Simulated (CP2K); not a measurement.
# PM3 run of CH2GaNO (SMILES N#[C][GaH][OH])

Aim: the vertical electron affinity of CH2GaNO at PM3, from 2 runs. 

The results are computed with CP2K 2026.2.

1 further run of the same task is left out (set aside as unsound or not needed).

## 1. Starting point

CH2GaNO: 6 atoms, total charge 0, spin state singlet. SMILES: `N#[C][GaH][OH]`. The shape comes from GFN2-xTB, which is rough for such elements, and wasn't checked as a minimum. This is one conformer, not always the lowest.

Bond lengths: N1–C2 1.146 Å, C2–Ga3 1.985 Å, Ga3–O4 1.690 Å, Ga3–H5 1.540 Å, O4–H6 0.951 Å. Angles: N1–C2–Ga3 177.3°, C2–Ga3–O4 112.1°, C2–Ga3–H5 120.9°, O4–Ga3–H5 127.0°, Ga3–O4–H6 156.5°.

## 2. The energy at PM3

molecule.xyz reads:

```xyz
6

N      1.518790    -1.865140     1.378610
C      0.999460    -1.077100     0.727680
Ga     0.178360     0.295220    -0.447630
O     -1.410450     0.651240     0.004930
H      0.970070     0.912550    -1.616000
H     -2.256220     1.083230    -0.047590
```

qs.inp reads:

```
&GLOBAL
   PROJECT_NAME qs
   RUN_TYPE ENERGY
   PRINT_LEVEL MEDIUM
&END GLOBAL
&FORCE_EVAL
   METHOD QS
   &DFT
      &QS
         METHOD PM3
         EPS_DEFAULT 1.0E-10
         &SE
            &COULOMB
               CUTOFF [angstrom] 50
               RC_RANGE [angstrom] 0
            &END COULOMB
            &EXCHANGE
               CUTOFF [angstrom] 50
               RC_RANGE [angstrom] 0
            &END EXCHANGE
         &END SE
      &END QS
      &POISSON
         PERIODIC NONE
         POISSON_SOLVER ANALYTIC
      &END POISSON
      &SCF
         SCF_GUESS ATOMIC
         EPS_SCF 1.0E-06
         MAX_SCF 80
         &DIAGONALIZATION
            ALGORITHM STANDARD
         &END DIAGONALIZATION
         &MIXING
            METHOD DIRECT_P_MIXING
            ALPHA 0.4
         &END MIXING
      &END SCF
      &PRINT
         &MOMENTS
            PERIODIC F
            REFERENCE COM
            MAX_MOMENT 1
         &END MOMENTS
         &MO ON
            ENERGIES T
            OCCUPATION_NUMBERS T
            NDIGITS 6
            &EACH
               QS_SCF 0
            &END EACH
            ADD_LAST NUMERIC
         &END MO
         &HIRSHFELD OFF
         &END HIRSHFELD
      &END PRINT
   &END DFT
   &SUBSYS
      &CELL
         ABC 13.8 12.9 13
         PERIODIC NONE
      &END CELL
      &TOPOLOGY
         COORD_FILE_NAME molecule.xyz
         COORD_FILE_FORMAT XYZ
         &CENTER_COORDINATES
         &END CENTER_COORDINATES
      &END TOPOLOGY
   &END SUBSYS
&END FORCE_EVAL
```

Launch:

```bash
$ OMP_NUM_THREADS=1 cp2k.psmp -i qs.inp -o qs.out
```

The log of the run:

```text
CP2K| version string:                                       CP2K version 2026.2
 CP2K| Input file name                                                    qs.inp

 GLOBAL| Basis set file name                                           BASIS_SET
 GLOBAL| Potential file name                                           POTENTIAL
 GLOBAL| Coordinate file name                                       molecule.xyz
 GLOBAL| Method name                                                        CP2K
 GLOBAL| Project name                                                         qs
 GLOBAL| Run type                                                         ENERGY
 GLOBAL| FFT library                                                       FFTW3
 GLOBAL| Diagonalization library                                       ScaLAPACK
 GLOBAL| Global print level                                               MEDIUM
 GLOBAL| Total number of message passing processes                             1
 GLOBAL| Number of threads for this process                                    1
 GLOBAL| CPU model name                                                  UNKNOWN

 CELL| Volume [angstrom^3]:                                          2314.260000
 CELL| Vector a [angstrom]:      13.800     0.000     0.000   |a| =    13.800000
 CELL| Vector b [angstrom]:       0.000    12.900     0.000   |b| =    12.900000
 CELL| Vector c [angstrom]:       0.000     0.000    13.000   |c| =    13.000000
 CELL| Angle (b,c), alpha [degree]:                                    90.000000
 CELL| Angle (a,c), beta  [degree]:                                    90.000000
 CELL| Angle (a,b), gamma [degree]:                                    90.000000
 CELL| Numerically orthorhombic:                                             YES
 CELL| Periodicity                                                          NONE

 GENERATE|  Preliminary Number of Bonds generated:                             0
 GENERATE|  Achieved consistency in connectivity generation.

                                   2008 - 2015

 SEMIEMPIRICAL|                             Coulomb Integral cutoff/taper values
 SEMIEMPIRICAL| Cutoff [a.u.]                                             94.486
 SEMIEMPIRICAL| Taper  [a.u.]                                             94.486
 SEMIEMPIRICAL| Range  [a.u.]                                              0.000

 SEMIEMPIRICAL|                            Exchange Integral cutoff/taper values
 SEMIEMPIRICAL| Cutoff [a.u.]                                             94.486
 SEMIEMPIRICAL| Taper  [a.u.]                                             94.486
 SEMIEMPIRICAL| Range  [a.u.]                                              0.000

 ATOMIC KIND INFORMATION

  1. Atomic kind: N                                     Number of atoms:       1

     Orbital Basis Set                                           Nitrogen_STO-6G

       Number of orbital shell sets:                                           2
       Number of orbital shells:                                               2
       Number of primitive Cartesian functions:                               12
       Number of Cartesian basis functions:                                    4
       Number of spherical basis functions:                                    4
       Norm type:                                                              2

     AE Potential information for                                       Nitrogen
       Gaussian exponent of the core charge distribution:               3.555556
       Electronic configuration (s p d ...):                       2   3   0   0

  2. Atomic kind: C                                     Number of atoms:       1

     Orbital Basis Set                                             Carbon_STO-6G

       Number of orbital shell sets:                                           2
       Number of orbital shells:                                               2
       Number of primitive Cartesian functions:                               12
       Number of Cartesian basis functions:                                    4
       Number of spherical basis functions:                                    4
       Norm type:                                                              2

     AE Potential information for                                         Carbon
       Gaussian exponent of the core charge distribution:               3.373250
       Electronic configuration (s p d ...):                       2   2   0   0

  3. Atomic kind: Ga                                    Number of atoms:       1

     Orbital Basis Set                                            Gallium_STO-6G

       Number of orbital shell sets:                                           2
       Number of orbital shells:                                               2
       Number of primitive Cartesian functions:                               12
       Number of Cartesian basis functions:                                    4
       Number of spherical basis functions:                                    4
       Norm type:                                                              2

     AE Potential information for                                        Gallium
       Gaussian exponent of the core charge distribution:               1.259763
       Electronic configuration (s p d ...):                       2   1   0   0

  4. Atomic kind: O                                     Number of atoms:       1

     Orbital Basis Set                                             Oxygen_STO-6G

       Number of orbital shell sets:                                           2
       Number of orbital shells:                                               2
       Number of primitive Cartesian functions:                               12
       Number of Cartesian basis functions:                                    4
       Number of spherical basis functions:                                    4
       Norm type:                                                              2

     AE Potential information for                                         Oxygen
       Gaussian exponent of the core charge distribution:               3.753049
       Electronic configuration (s p d ...):                       2   4   0   0

  5. Atomic kind: H                                     Number of atoms:       2

     Orbital Basis Set                                           Hydrogen_STO-6G

       Number of orbital shell sets:                                           1
       Number of orbital shells:                                               1
       Number of primitive Cartesian functions:                                6
       Number of Cartesian basis functions:                                    1
       Number of spherical basis functions:                                    1
       Norm type:                                                              2

     AE Potential information for                                       Hydrogen
       Gaussian exponent of the core charge distribution:              12.500000
       Electronic configuration (s p d ...):                       1   0   0   0

 MOLECULE KIND INFORMATION

 All atoms are their own molecule, skipping detailed information

 TOTAL NUMBERS AND MAXIMUM NUMBERS

  Total number of            - Atomic kinds:                                   5
                             - Atoms:                                          6
                             - Shell sets:                                    10
                             - Shells:                                        10
                             - Primitive Cartesian functions:                 60
                             - Cartesian basis functions:                     18
                             - Spherical basis functions:                     18

  Maximum angular momentum of the orbital basis functions:                     1

 MODULE QUICKSTEP: ATOMIC COORDINATES IN ANGSTROM

   Atom Kind Element         X             Y             Z       Z(eff)     Mass
      1    1 N     7      8.787505      4.975815      7.997305   5.0000  14.0067
      2    2 C     6      8.268175      5.763855      7.346375   4.0000  12.0107
      3    3 Ga   31      7.447075      7.136175      6.171065   3.0000  69.7230
      4    4 O     8      5.858265      7.492195      6.623625   6.0000  15.9994
      5    5 H     1      8.238785      7.753505      5.002695   1.0000   1.0079
      6    5 H     1      5.012495      7.924185      6.571105   1.0000   1.0079

 SCF PARAMETERS         Density guess:                                    ATOMIC
                        --------------------------------------------------------
                        max_scf:                                              80
                        max_scf_history:                                       0
                        max_diis:                                              4
                        --------------------------------------------------------
                        eps_scf:                                        1.00E-06
                        eps_scf_history:                                0.00E+00
                        eps_diis:                                       1.00E-01
                        eps_eigval:                                     1.00E-05
                        --------------------------------------------------------
                        level_shift [a.u.]:                             0.000000
                        --------------------------------------------------------
                        Mixing method:                           DIRECT_P_MIXING
                        --------------------------------------------------------
                        No outer SCF

 PW_GRID| Information for grid number                                          1
 PW_GRID| Cutoff [a.u.]                                                      1.0
 PW_GRID| spherical cutoff:                                                   NO
 PW_GRID|   Bounds   1             -6       5                Points:          12
 PW_GRID|   Bounds   2             -6       5                Points:          12
 PW_GRID|   Bounds   3             -6       5                Points:          12
 PW_GRID| Volume element (a.u.^3)   9.038         Volume (a.u.^3)     15617.4008
 PW_GRID| Grid span                                                    FULLSPACE

 POISSON| Solver                                                        ANALYTIC
 POISSON| Periodicity                                                       NONE

 Extrapolation method: initial_guess

 Number of electrons:                                                         20
 Number of occupied orbitals:                                                 10
 Number of molecular orbitals:                                                10

 Number of orbital functions:                                                 18
 Number of independent orbital functions:                                     18

 SCF WAVEFUNCTION OPTIMIZATION

  Step     Update method      Time    Convergence         Total energy    Change
  ------------------------------------------------------------------------------
     1 P_Mix/Diag. 0.40E+00    0.0     0.75775847       -19.9981548189 -2.00E+01
     2 P_Mix/Diag. 0.40E+00    0.0     0.44825112       -21.4309409732 -1.43E+00
     3 P_Mix/Diag. 0.40E+00    0.0     0.28240582       -22.4758373766 -1.04E+00
     4 P_Mix/Diag. 0.40E+00    0.0     0.17740471       -23.1732968299 -6.97E-01
     5 P_Mix/Diag. 0.40E+00    0.0     0.11160924       -23.6186473737 -4.45E-01
     6 P_Mix/Diag. 0.40E+00    0.0     0.07049607       -23.8962418735 -2.78E-01
     7 DIIS/Diag.  0.74E-02    0.0     0.06572191       -24.0669087525 -1.71E-01
     8 DIIS/Diag.  0.12E-02    0.0     0.00511226       -24.3307022416 -2.64E-01
     9 DIIS/Diag.  0.21E-02    0.0     0.00343772       -24.3306541813  4.81E-05
    10 DIIS/Diag.  0.15E-02    0.0     0.01056775       -24.3306760770 -2.19E-05
    11 DIIS/Diag.  0.98E-03    0.0     0.00183555       -24.3307313863 -5.53E-05
    12 DIIS/Diag.  0.29E-03    0.0     0.00122371       -24.3307374135 -6.03E-06
    13 DIIS/Diag.  0.19E-03    0.0     0.00193497       -24.3307387580 -1.34E-06
    14 DIIS/Diag.  0.38E-04    0.0     0.00017300       -24.3307395882 -8.30E-07
    15 DIIS/Diag.  0.20E-04    0.0     0.00011922       -24.3307396101 -2.19E-08
    16 DIIS/Diag.  0.54E-05    0.0     0.00003272       -24.3307396182 -8.09E-09
    17 DIIS/Diag.  0.14E-05    0.0     0.00001428       -24.3307396189 -7.37E-10
    18 DIIS/Diag.  0.31E-06    0.0     0.00000052       -24.3307396190 -3.53E-11

  *** SCF run converged in    18 steps ***

  Core-core repulsion energy [eV]:                            851.89600959965105
  Core Hamiltonian energy [eV]:                             -1073.12604992546812
  Two-electron integral energy [eV]:                         -881.68610991895105
  Electronic energy [eV]:                                   -1513.96910488494382

  Total energy [eV]:                                         -662.07309528529265

  Atomic reference energy [eV]:                               663.90864800962231
  Heat of formation [kcal/mol]:                                42.32885475108385

 MO| EIGENVALUES AND OCCUPATION NUMBERS
 MO|
 MO|  Index      Eigenvalue [a.u.]        Eigenvalue [eV]             Occupation
 MO|      1              -1.309244             -35.626348               2.000000
 MO|      2              -1.125202             -30.618316               2.000000
 MO|      3              -0.719526             -19.579311               2.000000
 MO|      4              -0.551174             -14.998200               2.000000
 MO|      5              -0.504772             -13.735553               2.000000
 MO|      6              -0.477454             -12.992186               2.000000
 MO|      7              -0.470454             -12.801698               2.000000
 MO|      8              -0.447428             -12.175147               2.000000
 MO|      9              -0.438274             -11.926054               2.000000
 MO|     10              -0.416162             -11.324353               2.000000
 MO| Sum:                                                              20.000000
 MO| E(Fermi):           -0.416162 a.u.        -11.324353 eV

 POPULATION ANALYSIS

  # Atom   Element   Kind        Atomic population                    Net charge
       1      N         1                 5.062537                     -0.062537
       2      C         2                 4.387427                     -0.387427
       3      Ga        3                 2.031502                      0.968498
       4      O         4                 6.754581                     -0.754581
       5      H         5                 1.008931                     -0.008931
       6      H         5                 0.755022                      0.244978
 # Total charge                          20.000000                     -0.000000

 SE_DIPOLE| Dipole type                                             non-periodic
 SE_DIPOLE| Moment [a.u.]           0.23238050      -1.21084916       1.31219207
 SE_DIPOLE| Moment [Debye]          0.59065226      -3.07767129       3.33525924
 SE_DIPOLE| Derivative [a.u.]       0.00000000       0.00000000       0.00000000

 ENERGY| Total FORCE_EVAL ( QS ) energy [hartree]            -24.330739618954482

 MEMORY| Estimated peak process memory [MiB]                                 138

 -------------------------------------------------------------------------------
 ----                             MULTIGRID INFO                            ----
 -------------------------------------------------------------------------------
 total grid count     :          2970              cutoff [a.u.]            1.00

 -------------------------------------------------------------------------------
 -                                                                             -
 -                                T I M I N G                                  -
 -                                                                             -
 -------------------------------------------------------------------------------
 SUBROUTINE                       CALLS  ASD         SELF TIME        TOTAL TIME
                                MAXIMUM       AVERAGE  MAXIMUM  AVERAGE  MAXIMUM
 CP2K                                 1  1.0    0.003    0.003    0.037    0.037
 qs_energies                          1  2.0    0.000    0.000    0.025    0.025
 scf_env_do_scf                       1  3.0    0.000    0.000    0.024    0.024
 scf_env_do_scf_inner_loop           18  4.0    0.001    0.001    0.024    0.024
 qs_scf_new_mos                      18  5.0    0.000    0.000    0.016    0.016
 calculate_dm_sparse                 18  6.0    0.000    0.000    0.009    0.009
 cp_dbcsr_plus_fm_fm_t               18  7.0    0.000    0.000    0.009    0.009
 dbcsr_multiply_generic              18  8.0    0.001    0.001    0.007    0.007
 qs_ks_update_qs_env                 18  5.0    0.000    0.000    0.006    0.006
 rebuild_ks_matrix                   18  6.0    0.000    0.000    0.005    0.005
 build_se_fock_matrix                18  7.0    0.000    0.000    0.005    0.005
 qs_init_subsys                       1  2.0    0.001    0.001    0.005    0.005
 build_fock_matrix_coulomb           18  8.0    0.001    0.001    0.004    0.004
 make_m2s                            36  9.0    0.000    0.000    0.003    0.003
 qs_diis_b_step                      17  6.0    0.000    0.000    0.002    0.002
 -------------------------------------------------------------------------------

 -------------------------------------------------------------------------------
```

Wall time 0.4 s (1 thread of Arm Neoverse N1, shared host); peak memory 0.13 GiB.

[end of part 1 of 2]
